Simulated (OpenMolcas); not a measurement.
# Pd³⁺ among point charges: CASSCF and CASPT2 levels and susceptibility

How does a field of 6 point charges split the states of Pd³⁺, and what χT follows?

Program: OpenMolcas 26.06. Level of theory: state-averaged CASSCF and CASPT2, spin-orbit coupling by RASSI with atomic mean-field integrals. These are calculated values, not measurements, unless marked.

## (1) What is computed

* Species: Pd³⁺ (palladium, Z = 46, 43 electrons)
* Basis: ANO-RCC-VDZP [6s5p3d1f], 43 functions
* Scalar Hamiltonian: DKH2, point nucleus
* Inactive shells: 1s 2s 2p 3s 3p 3d 4s 4p
* Active space: 7 electrons in 5 orbitals (4d)
* Some configurations of this space: 4d7
* Orbitals: optimised for each spin and parity, averaged over all roots

Outer shells as boxes (Hund's rule):

4d7
```
4d [↑↓][↑↓][↑ ][↑ ][↑ ]
```

The ion sits among 6 point charges of -1.7 e arranged as a tetragonal octahedron (D4h), 2.38 Å from the ion, with the axial distance 2.475 Å.

Each step is its own input file, run in one work folder so that later steps find the files of earlier ones. Labels, J, g values, rates, χT and fits are worked out afterwards by a script from the matrices that RASSI stores. The input lists half of the charges; inversion (Group=XYZ) makes the rest.

## (2) Basis and integrals

a.inp reads:

```
&GATEWAY
Coord
1

Pd 0.0 0.0 0.0
Basis=ANO-RCC-VDZP
Group=XYZ
NoMove
AngMom=0.0 0.0 0.0
AMFI
XField
3 Angstrom 0
2.380000 0.000000 0.000000 -1.700000
0.000000 2.380000 0.000000 -1.700000
0.000000 0.000000 2.475200 -1.700000
&SEWARD
```

Started as:

```bash
OMP_NUM_THREADS=1 MOLCAS_MEM=1689 MOLCAS_PROJECT=a pymolcas a.inp > a.log
```

Output:

```text
Basis set label: PD.ANO-RCC...6S5P3D1F.

      Electronic valence basis set:
      ------------------
      Associated Effective Charge  46.000000 au
      Associated Actual Charge     46.000000 au
      Nuclear Model: Point charge

      Shell  nPrim  nBasis  Cartesian Spherical Contaminant
         s      21       6        X
         p      18       5        X
         d      13       3                 X
         f       6       1                 X
                  Relativistic Douglas-Kroll-Hess integrals:
                    - DKH order of Hamiltonian: 2
                    - DKH order of Properties : 0
                  Atomic mean-field integrals
```

## (3) CASSCF: quartets of even parity, 10 roots

a.inp reads:

```
&RASSCF
FileOrb=start.orb
Symmetry=1
Spin=4
nActEl=7 0 0
Inactive=9 9
Ras2=5 0
CIRoot=10 10 1
SDav=10
CIMx=300
Iter=120 100
PrWF=0.3
OrbListing=Nothing
MaxOrb=0
>>> COPY $Project.JobIph JOB001
```

Started as:

```bash
OMP_NUM_THREADS=1 MOLCAS_MEM=1689 MOLCAS_PROJECT=a pymolcas a.inp > a.log
```

start.orb holds the contracted functions of the basis, ordered by shell, or the orbitals of the step before.

Output, cut to the lines that bear on the results:

```text
[...]
      Number of active orbitals                  5
[...]
      Spin quantum number                      1.5
[...]
      Active orbitals                            5   0
[...]
      Number of CSFs                            10
      Number of root(s) required                10
[...]
      Convergence after  8 iterations
[...]
      Natural orbitals and occupation numbers for root  1
      sym 1:   1.126689   1.873311   1.000000   1.873311   1.126689
      Natural orbitals and occupation numbers for root  2
      sym 1:   1.162420   1.162420   1.000000   1.837580   1.837580
      Natural orbitals and occupation numbers for root  3
      sym 1:   1.837580   1.837580   1.162420   1.162420   1.000000
::    RASSCF root number  1 Total energy:  -5046.58323738
::    RASSCF root number  2 Total energy:  -5046.58180167
::    RASSCF root number  3 Total energy:  -5046.58180167
[...]
::    RASSCF root number  7 Total energy:  -5046.55789125
::    RASSCF root number  8 Total energy:  -5046.50745698
::    RASSCF root number  9 Total energy:  -5046.50745698
::    RASSCF root number 10 Total energy:  -5046.50194753
```

## (4) CASSCF: doublets of even parity, 40 roots

a.inp reads:

```
&RASSCF
FileOrb=start.orb
Symmetry=1
Spin=2
nActEl=7 0 0
Inactive=9 9
Ras2=5 0
CIRoot=40 40 1
SDav=40
CIMx=300
Iter=120 100
PrWF=0.3
OrbListing=Nothing
MaxOrb=0
>>> COPY $Project.JobIph JOB002
```

Output, cut to the lines that bear on the results:

```text
[...]
      Number of active orbitals                  5
[...]
      Spin quantum number                      0.5
[...]
      Active orbitals                            5   0
[...]
      Number of CSFs                            40
      Number of root(s) required                40
[...]
      Convergence after  7 iterations
[...]
      Natural orbitals and occupation numbers for root  1
      sym 1:   1.087317   1.839567   0.372002   1.861547   1.839567
      Natural orbitals and occupation numbers for root  2
      sym 1:   1.109668   1.836450   0.455632   1.836450   1.761800
      Natural orbitals and occupation numbers for root  3
      sym 1:   1.228470   1.771447   1.074710   1.771447   1.153925
::    RASSCF root number  1 Total energy:  -5046.51249668
::    RASSCF root number  2 Total energy:  -5046.50921083
::    RASSCF root number  3 Total energy:  -5046.50605273
[...]
::    RASSCF root number 27 Total energy:  -5046.46604990
::    RASSCF root number 28 Total energy:  -5046.46485054
::    RASSCF root number 29 Total energy:  -5046.41278241
::    RASSCF root number 30 Total energy:  -5046.41278241
```

## (5) State interaction with spin-orbit coupling

a.inp reads:

```
&RASSI
NrOfJobIphs=2 10 40
1 2 3 4 5 6 7 8 9 10
1 2 3 4 5 6 7 8 9 10 11 12 13 14 15 16 17 18 19 20 21 22 23 24 25 26 27
28 29 30 31 32 33 34 35 36 37 38 39 40
IphNames
JOB001
JOB002
EJob
SpinOrbit
DIPRint=1.0
SOCoupling=1000.0
Subsets=2
Property=9
'ANGMOM' 1 'ANGMOM' 2 'ANGMOM' 3 'MLTPL  1' 1 'MLTPL  1' 2 'MLTPL  1' 3
'AMFI' 1 'AMFI' 2 'AMFI' 3
SOProperty=3
'ANGMOM' 1 'ANGMOM' 2 'ANGMOM' 3
```

Started as:

```bash
OMP_NUM_THREADS=1 MOLCAS_MEM=1689 MOLCAS_PROJECT=a pymolcas a.inp > a.log
```

Output:

```text
SPIN-FREE ENERGIES:
  (Shifted by EMIN (a.u.) =      -5046.5832373831)

 SF State       Relative EMIN(au)   Rel lowest level(eV)    D:o, cm**(-1)      L_eff

     1             0.0000000000        0.0000000000              0.0000         3.0
     2             0.0014357164        0.0390678337            315.1033         3.0
     3             0.0014357164        0.0390678337            315.1033         3.0
     4             0.0113066136        0.3076686294           2481.5148         3.0
     5             0.0123749871        0.3367405542           2715.9957         3.0
     6             0.0123749871        0.3367405542           2715.9957         3.0
     7             0.0253461339        0.6897034389           5562.8334         3.0
    11             0.0707407066        1.9249526903          15525.7905         4.0
    12             0.0740265502        2.0143650488          16246.9498         4.0
     8             0.0757804056        2.0620898853          16631.8766         1.0
     9             0.0757804056        2.0620898853          16631.8766         1.0
    13             0.0771846557        2.1003014783          16940.0739         4.1
    14             0.0779379596        2.1207999216          17105.4050         4.0
    15             0.0779379596        2.1207999216          17105.4050         4.0
    16             0.0791108306        2.1527153681          17362.8204         4.0
    17             0.0795482967        2.1646194273          17458.8331         4.1
    18             0.0795482967        2.1646194273          17458.8331         4.1
    10             0.0812898548        2.2120096382          17841.0609         1.0
    19             0.0838551135        2.2818138825          18404.0701         4.0
    20             0.0983038180        2.6749831613          21575.1942         3.5
    21             0.0983038180        2.6749831613          21575.1942         3.5
    22             0.0985649038        2.6820876675          21632.4959         2.6
    23             0.1026649697        2.7936561440          22532.3564         4.9
    24             0.1028810681        2.7995364817          22579.7845         4.7
    25             0.1028810681        2.7995364817          22579.7845         4.7
    26             0.1045822457        2.8458278822          22953.1498         4.5
    27             0.1045822457        2.8458278822          22953.1498         4.5
    28             0.1051551707        2.8614179657          23078.8923         4.6
    29             0.1065703146        2.8999259934          23389.4805         4.8
    30             0.1075042649        2.9253400743          23594.4589         4.8
    31             0.1131229972        3.0782335689          24827.6281         3.9
    32             0.1131229972        3.0782335689          24827.6281         3.9
    33             0.1147811843        3.1233551408          25191.5581         4.3
    34             0.1150454102        3.1305450925          25249.5490         2.3
    35             0.1163721834        3.1666484319          25540.7421         2.3
    36             0.1171874878        3.1888339936          25719.6807         2.9
    37             0.1171874878        3.1888339936          25719.6807         2.9
    38             0.1183868395        3.2214700163          25982.9080         2.7
    39             0.1704549731        4.6383161102          37410.5424         3.0
    40             0.1704549731        4.6383161102          37410.5424         3.0
Eigenvalues of complex Hamiltonian:
   -----------------------------------
  (Shifted by EMIN (a.u.) =      -5046.5832373831)

 SO State       Relative EMIN(au)   Rel lowest level(eV)    D:o, cm**(-1)     J-value

     1            -0.0119193280        0.0000000000              0.0000         4.0
     2            -0.0119193280        0.0000000000              0.0000         4.0
     3            -0.0096160781        0.0626746220            505.5049         4.1
     4            -0.0096160781        0.0626746220            505.5049         4.1
     5            -0.0083866572        0.0961288688            775.3316         2.3
     6            -0.0083866572        0.0961288688            775.3316         2.3
     7            -0.0042627730        0.2083454743           1680.4196         3.6
     8            -0.0042627730        0.2083454743           1680.4196         3.6
     9            -0.0034353040        0.2308620529           1862.0280         3.0
    10            -0.0034353040        0.2308620529           1862.0280         3.0
    11             0.0041622176        0.4376011501           3529.4913         2.7
    12             0.0041622176        0.4376011501           3529.4913         2.7
    13             0.0092439000        0.5758807727           4644.7917         2.6
    14             0.0092439000        0.5758807727           4644.7917         2.6
    15             0.0101065229        0.5993539350           4834.1155         3.0
    16             0.0101065229        0.5993539350           4834.1155         3.0
    17             0.0103605494        0.6062663492           4889.8679         2.7
    18             0.0103605494        0.6062663492           4889.8679         2.7
    19             0.0156071809        0.7490344654           6041.3704         1.9
    20             0.0156071809        0.7490344654           6041.3704         1.9
    21             0.0161098813        0.7627136416           6151.7004         2.2
    22             0.0161098813        0.7627136416           6151.7004         2.2
    23             0.0174383294        0.7988625551           6443.2610         1.8
    24             0.0174383294        0.7988625551           6443.2610         1.8
    25             0.0296287797        1.1305816069           9118.7556         2.0
    26             0.0296287797        1.1305816069           9118.7556         2.0
    27             0.0298513102        1.1366369700           9167.5954         1.6
    28             0.0298513102        1.1366369700           9167.5954         1.6
    29             0.0652741023        2.1005402484          16941.9997         3.1
    30             0.0652741023        2.1005402484          16941.9997         3.1
    31             0.0674286785        2.1591692536          17414.8745         3.6
    32             0.0674286785        2.1591692536          17414.8745         3.6
    33             0.0691078619        2.2048621622          17783.4126         1.8
    34             0.0691078619        2.2048621622          17783.4126         1.8
    35             0.0694518585        2.2142227842          17858.9112         1.5
    36             0.0694518585        2.2142227842          17858.9112         1.5
    37             0.0706244705        2.2461311840          18116.2698         1.8
    38             0.0706244705        2.2461311840          18116.2698         1.8
    39             0.0709896654        2.2560686423          18196.4208         2.5
    40             0.0709896654        2.2560686423          18196.4208         2.5
    41             0.0725635005        2.2988948765          18541.8376         4.0
Weights of the five most important spin-orbit-free states for each spin-orbit state.

 SO State  Total energy (au)           Spin-free states, spin, and weights
 -------------------------------------------------------------------------------------------------------
    1        -0.011919       1 1.5  0.4405    2 1.5  0.2437    3 1.5  0.2437    4 1.5  0.0228    5 1.5  0.0148
    2        -0.011919       1 1.5  0.4405    2 1.5  0.2437    3 1.5  0.2437    4 1.5  0.0228    5 1.5  0.0148
    3        -0.009616       1 1.5  0.3688    3 1.5  0.2061    2 1.5  0.2061    4 1.5  0.1101    6 1.5  0.0431
    4        -0.009616       1 1.5  0.3688    3 1.5  0.2061    2 1.5  0.2061    4 1.5  0.1101    6 1.5  0.0431
    5        -0.008387       3 1.5  0.3199    2 1.5  0.3199    5 1.5  0.1178    6 1.5  0.1178    1 1.5  0.0791
    6        -0.008387       3 1.5  0.3199    2 1.5  0.3199    5 1.5  0.1178    6 1.5  0.1178    1 1.5  0.0791
    7        -0.004263       3 1.5  0.2170    2 1.5  0.2170    1 1.5  0.1489    4 1.5  0.1353    5 1.5  0.1048
    8        -0.004263       3 1.5  0.2170    2 1.5  0.2170    1 1.5  0.1489    4 1.5  0.1353    5 1.5  0.1048
    9        -0.003435       4 1.5  0.1715    1 1.5  0.1711    3 1.5  0.1693    2 1.5  0.1693    5 1.5  0.1195
   10        -0.003435       4 1.5  0.1715    1 1.5  0.1711    3 1.5  0.1693    2 1.5  0.1693    6 1.5  0.1195
   11         0.004162       1 1.5  0.3230    2 1.5  0.2616    3 1.5  0.2616    4 1.5  0.0680    5 1.5  0.0384
   12         0.004162       1 1.5  0.3230    2 1.5  0.2616    3 1.5  0.2616    4 1.5  0.0680    5 1.5  0.0384
```

These steps: 8.2 s of run time, 1 thread of Arm Neoverse V2, shared host.

States without spin-orbit coupling:

```csv
state,degeneracy,E (cm-1),free-ion L (%)
4A2,1,0,F (99)
4E,2,315,F (100)
4B2,1,2482,F (100)
4E,2,2716,F (100)
4B1,1,5563,F (100)
2A1,1,15526,G (72)
2B1,1,16247,G (77)
4E,2,16632,P (100)
2A2,1,16940,G (85)
2E,2,17105,G (93)
2B2,1,17363,G (97)
2E,2,17459,G (87)
4A2,1,17841,P (99)
2A1,1,18404,G (100)
2E,2,21575,H (48)
2A2,1,21632,P (74)
2A2,1,22532,H (89)
2E,2,22580,H (84)
2E,2,22953,H (76)
2B2,1,23079,H (83)
2A1,1,23389,H (82)
2B1,1,23594,H (85)
2E,2,24828,H (56)
2A2,1,25192,H (71)
```

With spin-orbit coupling:

```csv
E (cm-1),Degeneracy,Label,2S+1,g
0.0,2,E1/2,4,2.79 5.95 5.95
505.5,2,E3/2,4,3.08 3.53 3.53
775.3,2,E1/2,4,1.34 1.34 8.50
1680,2,E3/2,4,2.52 2.52 4.59
1862,2,E1/2,4,1.62 1.62 5.54
3529,2,E3/2,4,0.24 1.48 1.48
4645,2,E1/2,4,2.07 2.07 4.07
4834,2,E3/2,4,0.26 4.10 4.10
4890,2,E1/2,4,2.58 2.58 3.75
6041,2,E3/2,4,0.60 0.60 2.00
6152,2,E1/2,4,2.65 2.65 2.81
6443,2,E3/2,4,1.35 2.88 2.88
9119,2,E1/2,4,0.26 0.26 2.70
9168,2,E3/2,4,0.60 1.86 1.86
16942,2,E1/2,2,1.16 3.18 3.18
17415,2,E3/2,2,1.02 1.02 5.00
17783,2,E1/2,4,0.35 3.00 3.00
17859,2,E3/2,4,0.88 0.88 3.70
18116,2,E3/2,4,0.06 0.06 6.55
18196,2,E1/2,2,2.53 2.53 3.34
18542,2,E3/2,2,1.35 1.35 2.59
18681,2,E1/2,4,2.07 4.41 4.41
18990,2,E3/2,4,0.83 0.83 4.78
19486,2,E1/2,2,2.10 4.08 4.08
```

The table of states holds 24 of 37 computed; the rest, higher up, is left out. Principal g values are given for doublets only; a zero marks a field direction without first-order Zeeman splitting.

Powder χT (cm³ K/mol): 2.47 at 2 K, 2.49 at 5 K, 2.53 at 10 K, 2.60 at 20 K, 2.81 at 50 K, 3.17 at 100 K, 3.50 at 150 K, 3.79 at 200 K, 4.03 at 250 K, 4.22 at 300 K.

Orbitals of the lowest block (energies include the constant potential of the surroundings):

```csv
shell,space,energy (hartree),mean occupation,⟨r²⟩ (bohr²)
1s,inactive,-898.2866,2.000,0.00133
2s,inactive,-133.6172,2.000,0.0224
2p,inactive,-119.5498,6.000,0.0177
3s,inactive,-24.8214,2.000,0.163
3p,inactive,-20.0647,6.000,0.165
3d,inactive,-12.4878,10.000,0.152
4s,inactive,-3.1220,2.000,1.02
4p,inactive,-1.6530,6.000,1.21
4d,RAS2,,7.000,2.05
```

## (6) CASPT2: IPEA 0.25, imaginary shift 0.1 (closed shells correlated: 4s 4p)

a.inp reads:

```
>>> COPY JOB001 $Project.JobIph
&CASPT2
Multistate=10 1 2 3 4 5 6 7 8 9 10
NoMult
Frozen=8 6
IPEA=0.25
Imaginary=0.1
MaxIter=60
WThr=0.0 0.3 0.05
PrWF=0.5
NoMix
>>> COPY JOB002 $Project.JobIph
&CASPT2
Multistate=40 1 2 3 4 5 6 7 8 9 10 11 12 13 14 15 16 17 18 19 20 21 22
23 24 25 26 27 28 29 30 31 32 33 34 35 36 37 38 39 40
NoMult
Frozen=8 6
IPEA=0.25
Imaginary=0.1
MaxIter=60
WThr=0.0 0.3 0.05
PrWF=0.5
NoMix
```

Output, cut to the lines that bear on the results:

```text
[...]
      Active orbitals                            5   0
[...]
      E2 (Variational):          -0.2912662688
      Total energy:           -5046.8745036519
[...]
::    CASPT2 Root  1     Total energy:  -5046.87450365
::    CASPT2 Root  2     Total energy:  -5046.87350756
[...]
::    CASPT2 Root 27     Total energy:  -5046.76657149
::    CASPT2 Root 28     Total energy:  -5046.76611141
::    CASPT2 Root 29     Total energy:  -5046.72061545
::    CASPT2 Root 30     Total energy:  -5046.72061545
```

This run: 2.7 s of run time, 1 thread of Arm Neoverse V2, shared host.

SS-CASPT2: lowest energy less the reference's lowest, -0.2913 hartree; reference weights 0.939 to 0.947.

Spin-free states, with their symmetry labels:

```csv
state,degeneracy,E (cm-1),free-ion L (%)
4A2,1,0,F (99)
4E,2,219,F (100)
4E,2,2870,F (100)
4B2,1,2953,F (100)
4B1,1,6311,F (100)
2A1,1,14638,G (72)
4E,2,14803,P (100)
2B1,1,15269,G (77)
2A2,1,15556,G (85)
2E,2,15793,G (93)
2B2,1,15943,G (97)
2E,2,16098,G (87)
4A2,1,16245,P (99)
2A1,1,16958,G (100)
2A2,1,18528,P (74)
2E,2,19294,H (48)
2E,2,21186,H (84)
2A2,1,21300,H (89)
2E,2,21503,H (76)
2B2,1,21525,H (83)
2A1,1,22301,H (82)
2B1,1,22597,H (85)
2A1,1,22871,D (87)
2B1,1,23139,D (90)
```

With spin-orbit coupling:

```csv
E (cm-1),Degeneracy,Label,2S+1,g
0,2,E1/2,4,3.11 5.80 5.80
560,2,E3/2,4,3.21 3.29 3.29
790,2,E1/2,4,1.26 1.26 8.01
1790,2,E3/2,4,2.33 2.33 4.80
2000,2,E1/2,4,1.62 1.62 5.15
3570,2,E3/2,4,0.00 1.23 1.23
4920,2,E1/2,4,1.15 3.54 3.54
5080,2,E3/2,4,0.11 3.92 3.92
5230,2,E1/2,4,1.04 1.04 6.68
6250,2,E1/2,4,2.57 2.57 2.79
6350,2,E3/2,4,0.88 0.88 1.67
6590,2,E3/2,4,1.85 2.87 2.87
9740,2,E3/2,4,0.70 2.00 2.00
9740,2,E1/2,4,0.18 0.18 2.87
15670,2,E1/2,4,1.38 1.68 1.68
16060,2,E3/2,4,1.27 1.27 3.33
16070,2,E1/2,2,1.60 1.60 2.56
16120,2,E3/2,4,0.64 0.64 6.13
16530,2,E3/2,2,2.03 2.03 5.00
16880,2,E1/2,2,0.56 0.56 2.56
17020,2,E1/2,4,2.54 2.54 3.59
17210,2,E3/2,2,0.40 0.40 4.45
17510,2,E3/2,2,2.60 2.60 2.85
18080,2,E1/2,2,1.84 4.14 4.14
```

Powder χT (cm³ K/mol): 2.42 at 2 K, 2.44 at 5 K, 2.47 at 10 K, 2.54 at 20 K, 2.73 at 50 K, 3.06 at 100 K, 3.37 at 150 K, 3.66 at 200 K, 3.90 at 250 K, 4.09 at 300 K.

## (7) The methods side by side

A. CASSCF
B. SS-CASPT2, IPEA 0.25, imaginary shift 0.1 (closed shells correlated: 4s 4p)

```csv
method,ground state,first state of that spin (cm-1),first gap with spin-orbit (cm-1),χT at 300 K
A,4A2,4E 315.1,505.5,4.22
B,4A2,4E 218.6,561.6,4.09
```

## (8) What came out

```
                                            quantity                                                                        value
                                              method  SS-CASPT2, IPEA 0.25, imaginary shift 0.1 (closed shells correlated: 4s 4p)
                              spin-free ground state                                              4A2, 1-fold in its orbital part
first state of the same spin within the active space                                                               4E at 219 cm⁻¹
                                        lowest level                                            2-fold E1/2, g = 3.11, 5.80, 5.80
                                          next level                                                                   561.6 cm⁻¹
                                         χT at 300 K                                                               4.09 cm³ K/mol
                           effective moment at 300 K                                                                      5.72 μB
```

Cost by method:

```csv
method,time of its own steps,time with the reference
A. CASSCF,8.2 s,8.2 s
"B. SS-CASPT2, IPEA 0.25, imaginary shift 0.1, +4s 4p",2.7 s,11 s
```

Times are of one thread on a shared host.

What this shows: The spin-free ground state (4A2) comes to 99 % from free-ion F terms and keeps the highest spin of the shell. χT at 300 K is 4.09, against 1.88 cm³ K/mol for the spin alone, so orbital moment adds to it. An active space of the d shell alone favours high spin; real ions in strong fields can be low spin. The field of point charges can differ much from that of real complexes. With metal d orbitals alone active, the gaps between spin states are rough; where two lie within a few thousand cm-1, their order is open. This is an electrostatic model: the charges have no orbitals.
